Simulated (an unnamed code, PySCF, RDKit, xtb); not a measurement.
# C4H8O3: ranking a sample of isomers

Which of a sample of isomers of C4H8O3 is the most stable in the gas at 298.15 K, and what are its properties? The sample is small against all isomers, and the most stable one of this formula need not be in it.

Plan: many cheap relaxations first (GFN2-xTB), then density-functional screening, relaxation at r2SCAN-D4/def2-SVP, vibrations (at GFN2-xTB) and a final energy. The numbers are computed, not measured.

## (1) Possible bonding patterns

Isomers were taken from a list of plausible structures; this is a sample, not all of them. That gives 14 candidates.

```
label          SMILES     spin
 c017        O=COCCCO  singlet
 c120      CC(=O)OCCO  singlet
 c121      COCC(=O)OC  singlet
 c262  CO[C@H](C)OC=O  singlet
 c274       OCC1OCCO1  singlet
 c323      COCOC(C)=O  singlet
 c381       COC1OCCO1  singlet
 c487        CCOCOC=O  singlet
 c654       CC1OCOCO1  singlet
 c691      CCOCC(=O)O  singlet
 c734      COC(C=O)OC  singlet
 c795  C[C@H](CO)OC=O  singlet
 c839  COCO[C@@H]1CO1  singlet
 c950        COCCOC=O  singlet
```

Candidates are built by distance geometry, with a force field where one applies, in up to four conformers (letters a to d).

## (2) Search with GFN2-xTB

All 43 starts are relaxed the same way. One of them, c691a (taken from a list of plausible isomers, embedded by distance geometry and MMFF94), in full:

The input, start.xyz:

```xyz
15
c691a
C     -1.904487    -0.908269    -2.442238
C     -0.553776    -1.439873    -2.022568
C     -0.536242    -1.210966     0.353896
C      0.922383    -0.765377     0.618091
O     -0.666157    -2.109439    -0.757336
O      1.886671    -1.002800    -0.008987
O      0.998363     0.057690     1.732833
H     -1.799238    -0.540519    -3.472934
H     -2.240684    -0.076743    -1.795468
H     -2.677024    -1.664035    -2.371419
H      0.219709    -0.670328    -2.027140
H     -0.285375    -2.291609    -2.692887
H     -1.167064    -0.296731     0.189306
H     -0.866914    -1.743005     1.249688
H      1.963172     0.254833     1.850203
```

Launch:

```
$ xtb start.xyz --gfn 2 --opt
```

The log of the run (excerpt; [...] marks lines left out):

```text
* xtb version 6.7.1
[...]
          :  # basis functions                  36          :
[...]
          :  # electrons                        42          :
[...]
          :  Hamiltonian                  GFN2-xTB          :
[...]
          :  net charge                          0          :
          :  unpaired electrons                  0          :
[...]
   *** convergence criteria satisfied after 10 iterations ***
[...]
   *** GEOMETRY OPTIMIZATION CONVERGED AFTER 17 ITERATIONS ***
[...]
   *** convergence criteria satisfied after 3 iterations ***
[...]
         ::                     SUMMARY                     ::
         :::::::::::::::::::::::::::::::::::::::::::::::::::::
         :: total energy             -24.838895891712 Eh    ::
         :: gradient norm              0.000534022990 Eh/a0 ::
         :: HOMO-LUMO gap              4.188529910394 eV    ::
         ::.................................................::
         :: SCC energy               -25.065511258832 Eh    ::
         :: -> isotropic ES            0.064533569668 Eh    ::
         :: -> anisotropic ES          0.003144625167 Eh    ::
         :: -> anisotropic XC          0.000221942098 Eh    ::
         :: -> dispersion             -0.008204571145 Eh    ::
         :: repulsion energy           0.226615367120 Eh    ::
         :: add. restraining           0.000000000000 Eh    ::
         :: total charge              -0.000000000000 e     ::
         :::::::::::::::::::::::::::::::::::::::::::::::::::::
[...]
        21        2.0000           -0.3989385             -10.8557 (HOMO)
        22                         -0.2450128              -6.6671 (LUMO)
[...]
          | TOTAL ENERGY              -24.838895891712 Eh   |
          | GRADIENT NORM               0.000534022990 Eh/α |
          | HOMO-LUMO GAP               4.188529910394 eV   |
           -------------------------------------------------
[...]
```

## (3) The minima found

43 of the 43 relaxations converged; 2 ended on a minimum already found. 41 distinct structures remain, the lowest 22 here:

```
label  start    SMILES after     spin  energy (kcal/mol)
c120a  drawn      CC(=O)OCCO  singlet                0.0
c654a  drawn       CC1OCOCO1  singlet                0.3
c381a  drawn       COC1OCCO1  singlet                0.9
c120c  drawn      CC(=O)OCCO  singlet                1.6
c654b  drawn       CC1OCOCO1  singlet                1.6
c323a  drawn      COCOC(C)=O  singlet                1.6
c120d  drawn      CC(=O)OCCO  singlet                3.3
c323b  drawn      COCOC(C)=O  singlet                3.8
c262a  drawn  CO[C@H](C)OC=O  singlet                5.0
c691a  drawn      CCOCC(=O)O  singlet                5.2
c691b  drawn      CCOCC(=O)O  singlet                5.8
c795a  drawn  C[C@H](CO)OC=O  singlet                6.3
c487c  drawn        CCOCOC=O  singlet                7.0
c691d  drawn      CCOCC(=O)O  singlet                7.1
c691c  drawn      CCOCC(=O)O  singlet                7.2
c487d  drawn        CCOCOC=O  singlet                7.5
c795b  drawn  C[C@H](CO)OC=O  singlet                7.9
c017d  drawn        O=COCCCO  singlet                8.1
c487a  drawn        CCOCOC=O  singlet                8.2
c487b  drawn        CCOCOC=O  singlet                8.2
c274a  drawn       OCC1OCCO1  singlet                8.5
c795c  drawn  C[C@H](CO)OC=O  singlet                8.8
```

## (4) Single points on the low minima

A choice of the minima (the low ones first, few conformers of a pattern, up to a cap) and the lowest that fell apart get a single point at r2SCAN-D4/def2-SVP on the tight-binding geometry, and one at HF/STO-3G for comparison. The lowest singlets are also tried as triplets at the same geometry (label ending in t). Within 30 kcal/mol but not screened, among others: c120d, c691d, c691c, c487a, c487b, c795c, c121a, c121c, c017c, c274b and 14 more. The first, c120a:

The input, input.yaml:

```yaml
basis:
  gaussian:
    orbitals: def2-SVP
crystal:
  periodic: [false, false, false]
  atoms:
    - symbol: C
      position_ang: [-0.453560, -2.226421, -2.015804]
    - symbol: C
      position_ang: [0.043312, -0.930305, -1.437864]
    - symbol: C
      position_ang: [-0.556201, 0.855122, 0.011617]
    - symbol: C
      position_ang: [0.647251, 0.816724, 0.968846]
    - symbol: O
      position_ang: [1.105931, -0.423181, -1.697542]
    - symbol: O
      position_ang: [-0.846907, -0.409976, -0.592180]
    - symbol: O
      position_ang: [1.830949, 1.270868, 0.383504]
    - symbol: H
      position_ang: [0.249940, -2.587091, -2.759502]
    - symbol: H
      position_ang: [-0.555035, -2.958361, -1.217801]
    - symbol: H
      position_ang: [-1.432642, -2.075946, -2.462791]
    - symbol: H
      position_ang: [-1.473065, 1.109024, 0.543928]
    - symbol: H
      position_ang: [-0.363202, 1.596121, -0.772026]
    - symbol: H
      position_ang: [0.457413, 1.482361, 1.814133]
    - symbol: H
      position_ang: [0.756634, -0.209897, 1.352800]
    - symbol: H
      position_ang: [1.969179, 0.772640, -0.440918]
magnetization:
  spin_polarized: false
hamiltonian:
  xc: {name: r2SCAN}
  dispersion: d4
scf:
  lower_state_search: "off"
```

Launch:

```
$ dft run input.yaml --threads 4 --pin off --max-ram 7830MiB --events-out events.jsonl --progress --plain --runs-dir runs
```

The log of the run (excerpt; [...] marks lines left out):

```text
Warning: RAYON_NUM_THREADS=4 ignored (pool sized by the plan → 4); use --threads N
Functional definition: r2SCAN
  name "r2SCAN"
[...]
1525 factors; their error is unknown
[...]
mean field -10406.30956658 eV, -382.4248229217 hartree, gradient 1.3e-6 eV, S^2 0.000000; 0 other end points of the search recorded, 0 dependent functions left out
reference -10406.30957689 eV, -382.4248233006 hartree; 28, 28 occupied and 110, 110 virtual orbitals, 1525 factors
Total energy: -10406.38800204 eV, -382.4277053720 hartree
Checks for a lower state left out: stability, starts, cluster_reference, orbital_swaps, neighbouring_geometries, increment
```

Wall time 1.6 s (4 threads of Arm Neoverse V2, shared host); peak memory 0.18 GiB.

Relative energies in kcal/mol, each column from its lowest structure that stays in one piece:

```
 label          SMILES     spin  GFN2-xTB  HF/STO-3G  r2SCAN-D4/def2-SVP
 c120a      CC(=O)OCCO  singlet       0.0       25.8                 0.0
 c120c      CC(=O)OCCO  singlet       1.6       27.5                 2.1
 c691b      CCOCC(=O)O  singlet       5.8       28.9                 3.4
 c691a      CCOCC(=O)O  singlet       5.2       29.1                 4.3
 c795a  C[C@H](CO)OC=O  singlet       6.3       34.0                 6.5
 c323a      COCOC(C)=O  singlet       1.6       22.4                 6.5
 c795b  C[C@H](CO)OC=O  singlet       7.9       35.0                 7.6
 c262a  CO[C@H](C)OC=O  singlet       5.0       26.8                 7.7
 c323b      COCOC(C)=O  singlet       3.8       22.2                 8.7
 c017d        O=COCCCO  singlet       8.1       35.1                 9.2
 c487c        CCOCOC=O  singlet       7.0       29.0                11.8
 c487d        CCOCOC=O  singlet       7.5       28.8                12.0
 c654a       CC1OCOCO1  singlet       0.3        2.5                21.7
 c654b       CC1OCOCO1  singlet       1.6        2.6                22.3
 c381a       COC1OCCO1  singlet       0.9        0.0                23.9
 c274a       OCC1OCCO1  singlet       8.5       11.6                26.0
c691bt      CCOCC(=O)O  triplet         –          –               119.4
c120at      CC(=O)OCCO  triplet         –          –               122.1
```

Measured from c120a, GFN2-xTB misplaces c381a by 23 kcal/mol against r2SCAN-D4/def2-SVP, so minima dropped on its energies alone could hide the lowest isomer.

## (5) Relaxing the best candidates

6 candidates are relaxed at r2SCAN-D4/def2-SVP (chosen among the lowest in one piece, one conformer a pattern). The first, c120a:

The input, input.yaml:

```yaml
crystal:
  periodic: [false, false, false]
  atoms:
    - {symbol: C, position_ang: [-0.453560, -2.226421, -2.015804]}
    - {symbol: C, position_ang: [0.043312, -0.930305, -1.437864]}
    - {symbol: C, position_ang: [-0.556201, 0.855122, 0.011617]}
    - {symbol: C, position_ang: [0.647251, 0.816724, 0.968846]}
    - {symbol: O, position_ang: [1.105931, -0.423181, -1.697542]}
    - {symbol: O, position_ang: [-0.846907, -0.409976, -0.592180]}
    - {symbol: O, position_ang: [1.830949, 1.270868, 0.383504]}
    - {symbol: H, position_ang: [0.249940, -2.587091, -2.759502]}
    - {symbol: H, position_ang: [-0.555035, -2.958361, -1.217801]}
    - {symbol: H, position_ang: [-1.432642, -2.075946, -2.462791]}
    - {symbol: H, position_ang: [-1.473065, 1.109024, 0.543928]}
    - {symbol: H, position_ang: [-0.363202, 1.596121, -0.772026]}
    - {symbol: H, position_ang: [0.457413, 1.482361, 1.814133]}
    - {symbol: H, position_ang: [0.756634, -0.209897, 1.352800]}
    - {symbol: H, position_ang: [1.969179, 0.772640, -0.440918]}
basis:
  gaussian:
    orbitals: def2-SVP
hamiltonian:
  xc: r2scan
  dispersion: d4
scf:
  lower_state_search: off
relax:
  f_tol: 0.006
```

Launch:

```
$ dft run input.yaml --threads 4 --pin off --max-ram 7830MiB --events-out events.jsonl --progress --plain --runs-dir runs
```

The log of the run (excerpt; [...] marks lines left out):

```text
Warning: RAYON_NUM_THREADS=4 ignored (pool sized by the plan → 4); use --threads N
[...]
Functional definition: r2SCAN
  name "r2SCAN"
[...]
1525 factors; their error is unknown
[...]
mean field -10406.30956542 eV, -382.4248228792 hartree, gradient 7.4e-6 eV, S^2 0.000000; 0 other end points of the search recorded, 0 dependent functions left out
[...]
reference -10406.30957573 eV, -382.4248232581 hartree; 28, 28 occupied and 110, 110 virtual orbitals, 1525 factors
[...]
Atom 11 at    -0.461022     1.563716    -0.723421 Å, force     0.000398    -0.000326     0.000211 eV/Å
Atom 12 at     0.492860     1.630821     1.746604 Å, force    -0.000150    -0.000012     0.000052 eV/Å
Atom 13 at     0.769937    -0.104664     1.501562 Å, force     0.000087     0.000123    -0.000138 eV/Å
Atom 14 at     1.899706     0.712602    -0.498828 Å, force     0.000047    -0.000636    -0.000513 eV/Å
Dipole moment:    -0.620469    -0.337882    -0.042323 e Å
Checks for a lower state left out: stability, starts, cluster_reference, orbital_swaps, neighbouring_geometries, increment
```

Run time: 47 s. Hardware: 4 threads of Arm Neoverse V2, shared host; peak memory 0.19 GiB.

Energy change by step (eV): 0.0000, -0.0352, -0.0425, -0.0441, -0.0453, -0.0467, -0.0463, -0.0469, -0.0469, -0.0471, -0.0471, -0.0472, -0.0473, -0.0474, -0.0475, -0.0475, -0.0476, -0.0477, -0.0475, -0.0478, -0.0478, -0.0479, -0.0479, -0.0479, -0.0479, -0.0479, -0.0479.

After the run. Bond lengths: C1–C2 1.501 Å, C3–C4 1.525 Å, C2–O5 1.215 Å, C2–O6 1.338 Å, C3–O6 1.448 Å, C4–O7 1.396 Å, C1–H8 1.096 Å, C1–H9 1.099 Å, C1–H10 1.101 Å, C3–H11 1.099 Å, C3–H12 1.104 Å, C4–H13 1.104 Å, C4–H14 1.115 Å, O7–H15 0.975 Å. Some angles: C1–C2–O5 124.7°, C1–C2–O6 111.3°, O5–C2–O6 124.0°, C3–C4–O7 114.7°, C4–C3–O6 115.0°, C2–O6–C3 118.4°, C2–C1–H8 109.8°, C2–C1–H9 110.3°, C2–C1–H10 109.2°, C3–C4–H13 107.3°.

## (6) The relaxed candidates

```
label     spin  r2SCAN-D4/def2-SVP (kcal/mol)  r2SCAN-D4/def2-SVP, relaxed (kcal/mol)  time
c120a  singlet                            0.0                                     0.0  47 s
c691b  singlet                            3.4                                     3.5  21 s
c795a  singlet                            6.5                                     6.5  20 s
c323a  singlet                            6.5                                     7.0  22 s
c262a  singlet                            7.7                                     7.8  13 s
c017d  singlet                            9.2                                     9.5  23 s
```

c120a: Bond lengths: C1–C2 1.501 Å, C3–C4 1.525 Å, C2–O5 1.215 Å, C2–O6 1.338 Å, C3–O6 1.448 Å, C4–O7 1.396 Å, C1–H8 1.096 Å, C1–H9 1.099 Å, C1–H10 1.101 Å, C3–H11 1.099 Å, C3–H12 1.104 Å, C4–H13 1.104 Å, C4–H14 1.115 Å, O7–H15 0.975 Å. Some angles: C1–C2–O5 124.7°, C1–C2–O6 111.3°, O5–C2–O6 124.0°, C3–C4–O7 114.7°, C4–C3–O6 115.0°, C2–O6–C3 118.4°, C2–C1–H8 109.8°, C2–C1–H9 110.3°, C2–C1–H10 109.2°, C3–C4–H13 107.3°.

c691b: Bond lengths: C1–C2 1.510 Å, C3–C4 1.522 Å, C2–O5 1.418 Å, C3–O5 1.391 Å, C4–O6 1.207 Å, C4–O7 1.345 Å, C1–H8 1.100 Å, C1–H9 1.100 Å, C1–H10 1.101 Å, C2–H11 1.111 Å, C2–H12 1.109 Å, C3–H13 1.110 Å, C3–H14 1.104 Å, O7–H15 0.974 Å. Some angles: C1–C2–O5 108.2°, C3–C4–O6 123.4°, C3–C4–O7 113.0°, O6–C4–O7 123.6°, C4–C3–O5 116.2°, C2–O5–C3 113.8°, C1–C2–H11 111.0°, C1–C2–H12 110.5°, O5–C2–H11 109.6°, O5–C2–H12 110.4°.

c795a: Bond lengths: C1–C2 1.510 Å, C2–C3 1.531 Å, C3–O5 1.409 Å, C2–O6 1.451 Å, C4–O6 1.339 Å, C4–O7 1.204 Å, C1–H8 1.101 Å, C1–H9 1.099 Å, C1–H10 1.100 Å, C2–H11 1.105 Å, C3–H12 1.103 Å, C3–H13 1.107 Å, O5–H14 0.966 Å, C4–H15 1.112 Å. Some angles: C1–C2–C3 113.2°, C1–C2–O6 107.6°, C3–C2–O6 108.4°, C2–C3–O5 111.5°, C2–O6–C4 116.9°, O6–C4–O7 126.1°, C1–C2–H11 111.3°, C3–C2–H11 108.6°, O6–C2–H11 107.6°, C2–C1–H8 110.4°.

c323a: Bond lengths: C3–C4 1.503 Å, C1–O5 1.414 Å, C2–O5 1.367 Å, C2–O6 1.446 Å, C3–O6 1.348 Å, C3–O7 1.209 Å, C1–H8 1.098 Å, C1–H9 1.107 Å, C1–H10 1.104 Å, C2–H11 1.101 Å, C2–H12 1.109 Å, C4–H13 1.096 Å, C4–H14 1.100 Å, C4–H15 1.101 Å. Some angles: C4–C3–O6 111.1°, C4–C3–O7 126.0°, O6–C3–O7 122.9°, C1–O5–C2 114.0°, O5–C2–O6 108.6°, C2–O6–C3 115.4°, C3–C4–H13 109.6°, C3–C4–H14 110.0°, C3–C4–H15 109.8°, O5–C1–H8 107.2°.

## (7) Vibrations and thermal terms

The lowest few in one piece go on as finalists (c017d drops out). In this search the thermal terms come from GFN2-xTB at its own nearest minimum. The first, c120a:

The input, start.xyz:

```xyz
15
c120a
C     -0.447063    -2.221949    -2.055152
C      0.052467    -0.950954    -1.433333
C     -0.546732     0.808148     0.076541
C      0.688654     0.871149     0.969198
O      1.094211    -0.399224    -1.728451
O     -0.806555    -0.486595    -0.518318
O      1.862670     1.247820     0.315389
H      0.348634    -2.679867    -2.653651
H     -0.800390    -2.914297    -1.277887
H     -1.309061    -1.993700    -2.701644
H     -1.458318     0.998674     0.659790
H     -0.461022     1.563716    -0.723421
H      0.492860     1.630821     1.746604
H      0.769937    -0.104664     1.501562
H      1.899706     0.712602    -0.498828
```

Launch:

```
$ xtb start.xyz --gfn 2 --ohess tight
```

The log of the run (excerpt; [...] marks lines left out):

```text
[...]
         ::                     SUMMARY                     ::
         :::::::::::::::::::::::::::::::::::::::::::::::::::::
         :: total energy             -24.847142953088 Eh    ::
         :: gradient norm              0.000229106307 Eh/a0 ::
         :: HOMO-LUMO gap              4.560504043868 eV    ::
         ::.................................................::
         :: SCC energy               -25.072736080026 Eh    ::
         :: -> isotropic ES            0.068020095905 Eh    ::
         :: -> anisotropic ES         -0.000311092017 Eh    ::
         :: -> anisotropic XC          0.000416023284 Eh    ::
         :: -> dispersion             -0.008258578283 Eh    ::
         :: repulsion energy           0.225593126938 Eh    ::
         :: add. restraining           0.000000000000 Eh    ::
         :: total charge               0.000000000000 e     ::
         :::::::::::::::::::::::::::::::::::::::::::::::::::::
[...]
          | TOTAL ENERGY              -24.847142953089 Eh   |
          | TOTAL ENTHALPY            -24.718647501685 Eh   |
          | TOTAL FREE ENERGY         -24.760921713029 Eh   |
          | GRADIENT NORM               0.000229141835 Eh/α |
[...]
```

## (8) Zero-point energy and free-energy terms

As xtb prints them, at 298.15 K, with its own treatment of low modes:

```
label          SMILES     spin  lowest mode (cm⁻¹)  zero-point (kcal/mol)  G − E (kcal/mol)
c120a      CC(=O)OCCO  singlet                 10i                   74.9              54.1
c691b      CCOCC(=O)O  singlet                  36                   74.8              54.1
c795a  C[C@H](CO)OC=O  singlet                  55                   74.9              54.3
c323a      COCOC(C)=O  singlet                  37                   74.4              53.3
c262a  CO[C@H](C)OC=O  singlet                  27                   74.4              53.8
```

c120a keeps an imaginary mode, a small one that points to a nearly free motion; the harmonic terms are rough for it.

## (9) Last filter: a higher level

Single points at CCSD(T)/def2-SVP + MP2/def2-TZVPP - MP2/def2-SVP on the refined geometries decide the order.

c120a, CCSD(T)/def2-SVP:

The input, input.yaml:

```yaml
crystal:
  periodic: [false, false, false]
  atoms:
    - {symbol: C, position_ang: [-0.447063, -2.221949, -2.055152]}
    - {symbol: C, position_ang: [0.052467, -0.950954, -1.433333]}
    - {symbol: C, position_ang: [-0.546732, 0.808148, 0.076541]}
    - {symbol: C, position_ang: [0.688654, 0.871149, 0.969198]}
    - {symbol: O, position_ang: [1.094211, -0.399224, -1.728451]}
    - {symbol: O, position_ang: [-0.806555, -0.486595, -0.518318]}
    - {symbol: O, position_ang: [1.862670, 1.247820, 0.315389]}
    - {symbol: H, position_ang: [0.348634, -2.679867, -2.653651]}
    - {symbol: H, position_ang: [-0.800390, -2.914297, -1.277887]}
    - {symbol: H, position_ang: [-1.309061, -1.993700, -2.701644]}
    - {symbol: H, position_ang: [-1.458318, 0.998674, 0.659790]}
    - {symbol: H, position_ang: [-0.461022, 1.563716, -0.723421]}
    - {symbol: H, position_ang: [0.492860, 1.630821, 1.746604]}
    - {symbol: H, position_ang: [0.769937, -0.104664, 1.501562]}
    - {symbol: H, position_ang: [1.899706, 0.712602, -0.498828]}
basis:
  gaussian:
    orbitals: def2-SVP
correlation:
  method: ccsd_t
  frozen_orbitals: {H: 0, C: 1, O: 1}
```

Launch:

```
$ dft run input.yaml --threads 4 --pin off --max-ram 7830MiB --events-out events.jsonl --progress --plain --runs-dir runs
```

The log of the run (excerpt; [...] marks lines left out):

```text
Warning: RAYON_NUM_THREADS=4 ignored (pool sized by the plan → 4); use --threads N
Functional definition: HF
  name "HF"
[...]
1390 factors; integrals over basis functions are off by at most 1.1e-3 eV
[...]
mean field -10352.19664548 eV, -380.4362097506 hartree, gradient 8.3e-7 eV, S^2 0.000000; 0 other end points of the search recorded, 0 dependent functions left out
7 core orbitals not correlated: weight in the atoms' cores, before any rotation towards them, 1.000 or more for the frozen orbitals, at most 0.000 for the correlated occupied ones
reference -10352.19664548 eV, -380.4362097506 hartree; 21, 21 occupied and 110, 110 virtual orbitals, 1390 factors
second order -29.93146862 eV of doubles, -0.00000000 eV of singles
cycle   1  -30.40427108 eV  change   -4.7e-1 eV  update   1.3e-1
[...]
cycle  10  -31.38374382 eV  change   -8.4e-6 eV  update   2.1e-5
perturbative correction -0.94087971 eV, -0.0345766917 hartree
Total energy: -10384.52126902 eV, -381.6241177551 hartree
```

Wall time 29 s (4 threads of Arm Neoverse V2, shared host); peak memory 1.2 GiB.

(Continued in part 2 of 2.)
